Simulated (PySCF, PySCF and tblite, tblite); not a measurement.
# C5H6ClF3: conformers and averaged spectra

Aim: find the conformers of C5H6ClF3 (`C/C(=C\F)CC(F)(F)Cl`), weigh them, and average their properties.

Computed with tblite 0.8.0 (tight binding) and PySCF 2.14.0 (DFT, with response routines of our own); each step states its level. Atoms count from 0 throughout.

## 1. The molecule as given

15 atoms, charge 0, multiplicity 1; geometry from: MMFF94s geometry.

Bonds of the start (Å): C0–C1 1.50, C0–H10 1.09, C0–H11 1.09, C0–H9 1.11, C1–C2 1.32, C1–C4 1.52, C2–F3 1.36, C2–H12 1.07, C4–C5 1.52, C4–H13 1.10, C4–H14 1.11, C5–Cl8 1.77, C5–F6 1.35, C5–F7 1.37.

## 2. GFN2-xTB relaxation, conformer 1

Job settings and geometry (Å):

```
{"job": {"xc": "GFN2-xTB", "basis": "xTB", "kind": "relax"}, "charge": 0, "multiplicity": 1}
C     -1.526200    -0.599100     0.260600
C     -0.540400     0.373800    -0.319400
C     -0.851600     1.635800    -0.574500
F     -2.092400     2.134700    -0.346400
C      0.852700    -0.167700    -0.593300
C      1.670500    -0.642100     0.599800
F      1.081200    -1.710900     1.180800
F      2.890500    -1.074000     0.159100
Cl     1.941500     0.628100     1.808400
H     -2.544900    -0.168100     0.319900
H     -1.251500    -0.894500     1.273300
H     -1.598700    -1.497200    -0.360500
H     -0.226600     2.406200    -0.985500
H      0.753100    -1.009600    -1.299100
H      1.438300     0.592700    -1.145100
```

Launch:

```
$ OMP_NUM_THREADS=1 python ens_run.py task.json out
```

The driver reads the study from task.json and runs its stages one after another.

Standard output:

```text
step      E/eV     max force
  0    -884.21750    1.189
  1    -884.25778    0.474
  2    -884.27239    0.354
  3    -884.28068    0.203
  4    -884.28464    0.156
  5    -884.28802    0.140
  6    -884.29077    0.131
  7    -884.29278    0.117
  8    -884.29409    0.086
  9    -884.29495    0.066
 10    -884.29565    0.067
 11    -884.29644    0.076
 12    -884.29752    0.093
 13    -884.29890    0.122
 14    -884.30036    0.111
 15    -884.30162    0.108
 16    -884.30264    0.089
 17    -884.30345    0.062
 18    -884.30401    0.056
 19    -884.30443    0.055
 20    -884.30490    0.071
 21    -884.30561    0.094
 22    -884.30656    0.088
 23    -884.30745    0.075
 24    -884.30805    0.055
 25    -884.30846    0.050
 26    -884.30888    0.053
 27    -884.30927    0.048
 28    -884.30960    0.046
 29    -884.30992    0.046
 30    -884.31028    0.057
 31    -884.31068    0.061
 32    -884.31106    0.049
 33    -884.31135    0.044
 34    -884.31159    0.040
 35    -884.31179    0.028
 36    -884.31179    0.028
 37    -884.31188    0.025
 38    -884.31201    0.023
 39    -884.31207    0.029
 40    -884.31213    0.018
 41    -884.31219    0.018
 42    -884.31223    0.019
 43    -884.31227    0.017
 44    -884.31233    0.020
 45    -884.31239    0.021
 46    -884.31246    0.021
 47    -884.31252    0.022
 48    -884.31260    0.025
 49    -884.31266    0.024
 50    -884.31271    0.023
 51    -884.31275    0.014
 52    -884.31277    0.012
 53    -884.31279    0.011
 54    -884.31281    0.014
 55    -884.31284    0.015
 56    -884.31287    0.017
 57    -884.31290    0.018
 58    -884.31294    0.015
 59    -884.31297    0.013
 60    -884.31300    0.014
 61    -884.31303    0.016
 62    -884.31307    0.018
 63    -884.31311    0.020
 64    -884.31316    0.023
 65    -884.31321    0.025
 66    -884.31328    0.021
 67    -884.31334    0.018
 68    -884.31340    0.020
 69    -884.31347    0.022
 70    -884.31356    0.030
 71    -884.31366    0.031
 72    -884.31375    0.027
 73    -884.31382    0.020
 74    -884.31387    0.018
 75    -884.31392    0.019
 76    -884.31397    0.022
 77    -884.31404    0.027
 78    -884.31413    0.031
 79    -884.31423    0.034
 80    -884.31434    0.026
 81    -884.31441    0.018
 82    -884.31445    0.017
 83    -884.31448    0.018
 84    -884.31451    0.015
 85    -884.31453    0.014
 86    -884.31455    0.013
 87    -884.31459    0.020
 88    -884.31464    0.028
 89    -884.31472    0.030
 90    -884.31480    0.026
 91    -884.31489    0.026
 92    -884.31501    0.032
 93    -884.31517    0.043
 94    -884.31534    0.040
 95    -884.31543    0.040
 96    -884.31555    0.029
 97    -884.31563    0.022
 98    -884.31573    0.022
 99    -884.31582    0.022
100    -884.31591    0.023
101    -884.31598    0.025
102    -884.31607    0.025
103    -884.31617    0.030
104    -884.31627    0.025
105    -884.31635    0.018
106    -884.31640    0.018
107    -884.31644    0.017
108    -884.31648    0.023
109    -884.31652    0.013
110    -884.31655    0.014
111    -884.31658    0.011
112    -884.31660    0.009
113    -884.31662    0.009
114    -884.31664    0.013
115    -884.31667    0.016
116    -884.31670    0.014
117    -884.31673    0.013
118    -884.31676    0.014
119    -884.31678    0.014
120    -884.31682    0.018
121    -884.31689    0.020
122    -884.31697    0.024
123    -884.31706    0.024
124    -884.31715    0.024
125    -884.31726    0.038
126    -884.31741    0.028
127    -884.31757    0.034
128    -884.31770    0.022
129    -884.31777    0.018
130    -884.31782    0.026
131    -884.31787    0.018
132    -884.31793    0.019
133    -884.31797    0.016
134    -884.31801    0.017
135    -884.31805    0.016
136    -884.31809    0.015
137    -884.31812    0.017
138    -884.31815    0.014
139    -884.31818    0.012
140    -884.31821    0.009
141    -884.31822    0.007
142    -884.31823    0.005
143    -884.31823    0.004
144    -884.31823    0.003
```

Hardware: 1 thread of Arm Neoverse V2, shared host.

Gain 0.101 eV; displacement 0.27 Å root mean square.

**GFN2-xTB relaxation, conformer 2**

Job settings and geometry (Å):

```
{"job": {"xc": "GFN2-xTB", "basis": "xTB", "kind": "relax"}, "charge": 0, "multiplicity": 1}
C     -1.548800    -0.906000    -0.272200
C     -0.637000     0.241400     0.034200
C     -0.924500     1.496100    -0.277900
F     -2.071700     1.827100    -0.933600
C      0.643400    -0.099000     0.797800
C      1.922000    -0.168700    -0.047900
F      2.164100     1.037900    -0.635700
F      2.982600    -0.385100     0.797400
Cl     1.904700    -1.444100    -1.274000
H     -1.866400    -1.409600     0.655400
H     -1.070100    -1.635900    -0.922000
H     -2.471400    -0.572800    -0.778800
H     -0.345900     2.384900    -0.077800
H      0.801000     0.666600     1.562200
H      0.513700    -1.024900     1.350900
```

Standard output:

```text
step      E/eV     max force
  0    -884.21170    0.838
  1    -884.25072    0.498
  2    -884.26692    0.380
  3    -884.27588    0.289
  4    -884.28136    0.175
  5    -884.28465    0.150
  6    -884.28754    0.146
  7    -884.28946    0.132
  8    -884.29109    0.104
  9    -884.29247    0.100
 10    -884.29381    0.114
 11    -884.29518    0.115
 12    -884.29678    0.108
 13    -884.29873    0.121
 14    -884.30085    0.118
 15    -884.30279    0.127
 16    -884.30433    0.103
 17    -884.30534    0.069
 18    -884.30592    0.049
 19    -884.30629    0.058
 20    -884.30660    0.060
 21    -884.30692    0.051
 22    -884.30721    0.046
 23    -884.30743    0.039
 24    -884.30743    0.039
 25    -884.30752    0.030
 26    -884.30770    0.025
 27    -884.30773    0.021
 28    -884.30780    0.017
 29    -884.30784    0.017
 30    -884.30788    0.016
 31    -884.30792    0.014
 32    -884.30796    0.015
 33    -884.30799    0.016
 34    -884.30801    0.014
 35    -884.30803    0.013
 36    -884.30805    0.013
 37    -884.30808    0.012
 38    -884.30810    0.014
 39    -884.30813    0.017
 40    -884.30816    0.018
 41    -884.30820    0.026
 42    -884.30827    0.027
 43    -884.30834    0.021
 44    -884.30840    0.018
 45    -884.30845    0.022
 46    -884.30852    0.031
 47    -884.30862    0.035
 48    -884.30872    0.028
 49    -884.30879    0.018
 50    -884.30884    0.017
 51    -884.30889    0.026
 52    -884.30897    0.035
 53    -884.30906    0.034
 54    -884.30915    0.023
 55    -884.30922    0.024
 56    -884.30930    0.029
 57    -884.30936    0.030
 58    -884.30940    0.016
 59    -884.30942    0.009
 60    -884.30943    0.008
 61    -884.30944    0.009
 62    -884.30946    0.008
 63    -884.30947    0.010
 64    -884.30949    0.011
 65    -884.30952    0.013
 66    -884.30955    0.013
 67    -884.30957    0.011
 68    -884.30958    0.011
 69    -884.30960    0.008
 70    -884.30960    0.007
 71    -884.30961    0.006
 72    -884.30962    0.006
 73    -884.30962    0.006
 74    -884.30963    0.005
 75    -884.30963    0.006
 76    -884.30964    0.007
 77    -884.30965    0.009
 78    -884.30966    0.013
 79    -884.30968    0.011
 80    -884.30969    0.008
 81    -884.30970    0.006
 82    -884.30970    0.007
 83    -884.30971    0.008
 84    -884.30972    0.006
 85    -884.30972    0.006
 86    -884.30973    0.006
 87    -884.30974    0.007
 88    -884.30974    0.006
 89    -884.30975    0.008
 90    -884.30976    0.010
 91    -884.30977    0.011
 92    -884.30979    0.012
 93    -884.30980    0.009
 94    -884.30981    0.008
 95    -884.30981    0.006
 96    -884.30982    0.005
 97    -884.30982    0.003
```

Hardware: 1 thread of Arm Neoverse V2, shared host.

Relaxing gained 0.098 eV and moved the atoms by 0.12 Å on average (rms).

GFN2-xTB relaxation, conformer 3:

Job settings and geometry (Å):

```
{"job": {"xc": "GFN2-xTB", "basis": "xTB", "kind": "relax"}, "charge": 0, "multiplicity": 1}
C     -1.319700    -0.989400    -0.320100
C     -0.650600     0.245200     0.205000
C     -1.278800     1.406800     0.320600
F     -2.570700     1.564700    -0.073000
C      0.795600     0.089000     0.673900
C      1.794400    -0.186500    -0.461000
F      1.522500    -1.363000    -1.069800
F      1.727800     0.785200    -1.403100
Cl     3.463300    -0.248000     0.175600
H     -2.404100    -0.828200    -0.474500
H     -1.226300    -1.819200     0.384300
H     -0.897600    -1.287100    -1.276400
H     -0.897800     2.345000     0.703900
H      1.104100     1.006400     1.187500
H      0.833500    -0.712900     1.405300
```

Standard output:

```text
step      E/eV     max force
  0    -884.21888    0.762
  1    -884.24834    0.471
  2    -884.26260    0.354
  3    -884.27010    0.160
  4    -884.27257    0.140
  5    -884.27488    0.105
  6    -884.27689    0.103
  7    -884.27807    0.086
  8    -884.27886    0.062
  9    -884.27947    0.071
 10    -884.27996    0.054
 11    -884.28033    0.049
 12    -884.28068    0.046
 13    -884.28108    0.067
 14    -884.28153    0.064
 15    -884.28197    0.060
 16    -884.28240    0.063
 17    -884.28284    0.052
 18    -884.28325    0.047
 19    -884.28362    0.055
 20    -884.28394    0.046
 21    -884.28425    0.043
 22    -884.28454    0.049
 23    -884.28479    0.046
 24    -884.28504    0.043
 25    -884.28535    0.059
 26    -884.28574    0.078
 27    -884.28624    0.074
 28    -884.28679    0.068
 29    -884.28735    0.067
 30    -884.28790    0.076
 31    -884.28839    0.079
 32    -884.28877    0.049
 33    -884.28903    0.038
 34    -884.28903    0.038
 35    -884.28913    0.035
 36    -884.28934    0.027
 37    -884.28940    0.031
 38    -884.28959    0.028
 39    -884.28968    0.033
 40    -884.28974    0.021
 41    -884.28979    0.018
 42    -884.28987    0.019
 43    -884.28995    0.021
 44    -884.29002    0.025
 45    -884.29008    0.025
 46    -884.29016    0.022
 47    -884.29025    0.024
 48    -884.29035    0.024
 49    -884.29045    0.028
 50    -884.29057    0.033
 51    -884.29072    0.029
 52    -884.29086    0.028
 53    -884.29101    0.031
 54    -884.29114    0.027
 55    -884.29128    0.034
 56    -884.29143    0.037
 57    -884.29158    0.040
 58    -884.29176    0.038
 59    -884.29201    0.046
 60    -884.29235    0.044
 61    -884.29281    0.051
 62    -884.29339    0.063
 63    -884.29404    0.062
 64    -884.29475    0.064
 65    -884.29544    0.060
 66    -884.29600    0.052
 67    -884.29649    0.062
 68    -884.29681    0.097
 69    -884.29733    0.056
 70    -884.29780    0.046
 71    -884.29877    0.059
 72    -884.29932    0.066
 73    -884.30059    0.063
 74    -884.30170    0.103
 75    -884.29932    0.246
 76    -884.30290    0.084
 77    -884.30357    0.083
 78    -884.30513    0.067
 79    -884.30554    0.043
 80    -884.30575    0.045
 81    -884.30629    0.035
 82    -884.30648    0.030
 83    -884.30665    0.028
 84    -884.30673    0.025
 85    -884.30680    0.019
 86    -884.30685    0.016
 87    -884.30689    0.015
 88    -884.30692    0.015
 89    -884.30695    0.017
 90    -884.30698    0.013
 91    -884.30700    0.008
 92    -884.30701    0.008
 93    -884.30702    0.010
 94    -884.30704    0.011
 95    -884.30705    0.007
 96    -884.30705    0.004
```

Relaxing gained 0.088 eV and moved the atoms by 0.35 Å on average (rms).

## 3. GFN2-xTB relaxation, conformer 4

Job settings and geometry (Å):

```
{"job": {"xc": "GFN2-xTB", "basis": "xTB", "kind": "relax"}, "charge": 0, "multiplicity": 1}
C     -1.948000    -0.169300     0.394800
C     -0.598700     0.190500    -0.146800
C     -0.443800     1.078400    -1.118600
F     -1.513700     1.709200    -1.682900
C      0.558600    -0.552100     0.538400
C      1.980700    -0.254800     0.049400
F      2.107700    -0.530100    -1.274400
F      2.277400     1.068400     0.210100
Cl     3.180000    -1.216100     0.957800
H     -2.155000    -1.236700     0.265300
H     -2.762000     0.380200    -0.110000
H     -2.020700     0.062600     1.465700
H      0.456500     1.421400    -1.579300
H      0.508700    -0.327600     1.601800
H      0.367800    -1.615900     0.406700
```

Standard output:

```text
step      E/eV     max force
  0    -884.19066    0.832
  1    -884.22724    0.531
  2    -884.24065    0.266
  3    -884.24693    0.174
  4    -884.24948    0.156
  5    -884.25146    0.120
  6    -884.25363    0.129
  7    -884.25526    0.114
  8    -884.25618    0.089
  9    -884.25670    0.054
 10    -884.25704    0.045
 11    -884.25732    0.044
 12    -884.25753    0.053
 13    -884.25781    0.053
 14    -884.25811    0.049
 15    -884.25841    0.050
 16    -884.25866    0.041
 17    -884.25888    0.038
 18    -884.25888    0.038
 19    -884.25898    0.031
 20    -884.25914    0.023
 21    -884.25918    0.023
 22    -884.25924    0.018
 23    -884.25929    0.016
 24    -884.25932    0.014
 25    -884.25935    0.012
 26    -884.25938    0.015
 27    -884.25941    0.015
 28    -884.25944    0.016
 29    -884.25947    0.015
 30    -884.25951    0.018
 31    -884.25954    0.015
 32    -884.25956    0.012
 33    -884.25957    0.011
 34    -884.25958    0.011
 35    -884.25959    0.006
 36    -884.25959    0.004
```

The energy fell by 0.069 eV, and the atoms moved 0.04 Å (root mean square).

## 4. Shieldings, conformer 1: mPW1PW91/pcSseg-1 in dichloromethane

Job settings and geometry (Å):

```
{"job": {"xc": "mPW1PW91", "basis": "pcSseg-1", "solvent": "dichloromethane", "kind": "nmr", "pop": true}, "charge": 0, "multiplicity": 1}
C     -1.601207    -0.661342     0.142109
C     -0.547725     0.300025    -0.307991
C     -0.750354     1.605880    -0.406382
F     -1.929795     2.171119    -0.106893
C      0.802482    -0.268898    -0.653274
C      1.666797    -0.500097     0.580120
F      1.165551    -1.458815     1.379524
F      2.891113    -0.935661     0.222852
Cl     1.867401     0.984633     1.551940
H     -2.519662    -0.135084     0.384108
H     -1.265404    -1.208404     1.020997
H     -1.807226    -1.385854    -0.644878
H     -0.023478     2.336451    -0.728851
H      0.689280    -1.238278    -1.145821
H      1.357815     0.402313    -1.309472
```

Standard output:

```text
coarse grid: 14032 points
cycle   1  E = -953.4835507943  dE =  1.275e+00  |g| = 8.873e-01  |ddm| = 3.446e+00
cycle   2  E = -953.3330479763  dE =  1.505e-01  |g| = 1.332e+00  |ddm| = 1.278e+00
cycle   3  E = -953.6266299858  dE = -2.936e-01  |g| = 7.378e-02  |ddm| = 7.757e-01
cycle   4  E = -953.6274018824  dE = -7.719e-04  |g| = 4.486e-02  |ddm| = 8.845e-02
cycle   5  E = -953.6278120138  dE = -4.101e-04  |g| = 1.364e-02  |ddm| = 4.137e-02
cycle   6  E = -953.6278540143  dE = -4.200e-05  |g| = 3.561e-03  |ddm| = 1.260e-02
cycle   7  E = -953.6278566094  dE = -2.595e-06  |g| = 7.952e-04  |ddm| = 3.030e-03
final grid: 134832 points
cycle   8  E = -953.6989356435  dE = -5.593e-05  |g| = 6.282e-03  |ddm| = 3.082e-02
cycle   9  E = -953.6989321168  dE =  3.527e-06  |g| = 7.875e-03  |ddm| = 1.033e-02
cycle  10  E = -953.6989436640  dE = -1.155e-05  |g| = 1.146e-03  |ddm| = 5.647e-03
cycle  11  E = -953.6989438751  dE = -2.112e-07  |g| = 2.958e-04  |ddm| = 1.037e-03
cycle  12  E = -953.6989438915  dE = -1.635e-08  |g| = 1.096e-04  |ddm| = 2.783e-04
cycle  13  E = -953.6989438940  dE = -2.488e-09  |g| = 2.854e-05  |ddm| = 1.014e-04
cycle  14  E = -953.6989438942  dE = -1.771e-10  |g| = 5.630e-06  |ddm| = 2.424e-05
converged SCF energy = -953.6989438942

GIAO shielding tensors (ppm)
atom      isotropic    diamagn.    paramagn.     s11        s22        s33       span
  0 C      170.769     244.477     -73.708    154.774    173.530    184.002     29.229
  1 C       65.677     262.997    -197.321    -39.187     78.784    157.433    196.620
  2 C       24.650     248.875    -224.225    -68.039     69.280     72.709    140.748
  3 F      301.290     472.409    -171.119    207.987    288.170    407.714    199.726
  4 C      138.756     248.118    -109.362    120.475    136.300    159.493     39.018
  5 C       40.196     244.763    -204.567     30.859     38.817     50.912     20.053
  6 F      235.017     475.274    -240.257    156.674    243.749    304.627    147.953
  7 F      231.395     470.402    -239.008    145.049    252.581    296.554    151.505
  8 Cl     619.158    1146.800    -527.641    340.604    502.846   1014.024    673.420
  9 H       29.194      29.156       0.038     23.968     28.766     34.847     10.879
 10 H       29.888      29.163       0.726     24.177     30.555     34.933     10.756
 11 H       30.176      28.189       1.987     25.814     27.483     37.230     11.416
 12 H       24.568      30.246      -5.678     21.476     23.161     29.067      7.591
 13 H       28.714      29.657      -0.943     24.971     28.020     33.152      8.180
 14 H       28.824      30.014      -1.190     24.855     28.185     33.431      8.576
```

Wall time 23 s (1 thread of Arm Neoverse V2, shared host); peak memory 0.9 GiB.

In short: HOMO -7.27 eV, LUMO 0.24 eV; dipole 2.39 D.

## 5. Single-point energy, conformer 1: PBE0/def2-SVP in dichloromethane

The job, as its differences from that of step 4:

```diff
@@ -1,2 +1,2 @@
-{"job": {"xc": "mPW1PW91", "basis": "pcSseg-1", "solvent": "dichloromethane", "kind": "nmr", "pop": true}, "charge": 0, "multiplicity": 1}
+{"job": {"xc": "PBE0", "basis": "def2-SVP", "solvent": "dichloromethane", "kind": "sp"}, "charge": 0, "multiplicity": 1}
 C     -1.601207    -0.661342     0.142109
```

Standard output:

```text
coarse grid: 14032 points
cycle   1  E = -952.4169677836  dE =  1.208e+00  |g| = 8.842e-01  |ddm| = 4.048e+00
cycle   2  E = -952.2615107030  dE =  1.555e-01  |g| = 1.307e+00  |ddm| = 1.774e+00
cycle   3  E = -952.5654588945  dE = -3.039e-01  |g| = 7.262e-02  |ddm| = 1.091e+00
cycle   4  E = -952.5662736738  dE = -8.148e-04  |g| = 4.112e-02  |ddm| = 1.089e-01
cycle   5  E = -952.5666434853  dE = -3.698e-04  |g| = 1.330e-02  |ddm| = 4.816e-02
cycle   6  E = -952.5666853750  dE = -4.189e-05  |g| = 3.161e-03  |ddm| = 1.469e-02
cycle   7  E = -952.5666874846  dE = -2.110e-06  |g| = 6.584e-04  |ddm| = 3.264e-03
final grid: 134832 points
cycle   8  E = -952.6800334454  dE = -4.091e-05  |g| = 8.256e-03  |ddm| = 3.553e-02
cycle   9  E = -952.6800244419  dE =  9.003e-06  |g| = 1.100e-02  |ddm| = 1.778e-02
cycle  10  E = -952.6800485141  dE = -2.407e-05  |g| = 1.344e-03  |ddm| = 1.043e-02
cycle  11  E = -952.6800488875  dE = -3.733e-07  |g| = 2.543e-04  |ddm| = 1.515e-03
cycle  12  E = -952.6800489001  dE = -1.266e-08  |g| = 1.134e-04  |ddm| = 3.229e-04
cycle  13  E = -952.6800489030  dE = -2.866e-09  |g| = 2.339e-05  |ddm| = 1.183e-04
cycle  14  E = -952.6800489031  dE = -1.369e-10  |g| = 5.029e-06  |ddm| = 2.857e-05
converged SCF energy = -952.6800489031
```

Wall time 8.9 s (1 thread of Arm Neoverse V2, shared host); peak memory 0.65 GiB.

This run: HOMO -7.10 eV, LUMO 0.47 eV; dipole 2.21 D.

[end of part 1 of 2]
